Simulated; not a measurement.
# PbSO: the cost of one run

Computed with an electronic-structure code (DFT PBE+D3(BJ), scalar-relativistic, plane waves, PAW, unless a step's input says otherwise).

### 1 Starting point

It takes space group P3m1 (No. 156, trigonal). The conventional cell has a = 3.139 Å, b = 3.139 Å, c = 32.000 Å, α = 90.00°, β = 90.00°, γ = 120.00°. Pb (site symmetry 3m) has 3 O at 2.25 Å and 3 S at 2.25 Å as nearest neighbours. O (site symmetry 3m) has 3 Pb at 2.25 Å as nearest neighbours. Around S (site symmetry 3m) lie 3 Pb at 2.25 Å.

As a file:

```cif
data_structure
_symmetry_space_group_name_H-M 'P3m1'
_symmetry_Int_Tables_number 156
_cell_length_a 3.1390
_cell_length_b 3.1390
_cell_length_c 32.0000
_cell_angle_alpha 90.000
_cell_angle_beta 90.000
_cell_angle_gamma 120.000
_cell_volume 273.06
loop_
_atom_site_label
_atom_site_type_symbol
_atom_site_symmetry_multiplicity
_atom_site_Wyckoff_symbol
_atom_site_fract_x
_atom_site_fract_y
_atom_site_fract_z
_atom_site_occupancy
Pb1 Pb 1 a 0.00000 0.00000 0.50000 1
O1 O 1 b 0.33333 0.66667 0.54160 1
S1 S 1 c 0.66667 0.33333 0.45840 1
```

### 2 A first look at the start

Along c the cell is not periodic, so the sheet has no images above or below.

Input file input.yaml:

```yaml
crystal:
  lattice:
    - [3.13895616, 0.0, 0.0]
    - [-1.56947808, 2.7184157759, 0.0]
    - [0.0, 0.0, 32.0]
  atoms:
    - { symbol: Pb, position: [0.0, 0.0, 0.5] }
    - { symbol: O, position: [0.3333333333, 0.6666666667, 0.5415990685] }
    - { symbol: S, position: [0.6666666667, 0.3333333333, 0.4584009315] }
  periodic: [true, true, false]
basis:
  ecutwfc: 420
kpoints:
  mp_grid: { grid: [6, 6, 1] }
hamiltonian:
  xc: pbe
  dispersion: d3bj
scf:
  occupations: { method: gaussian, width: 0.1 }
output:
  forces: true
  stress: true
  eigenvalues: true
```

**Question.** How long does this run take on 1 thread of an Arm CPU, shared host, and how much memory does it need?

About 4.5 s, with a peak of 0.4 GiB.
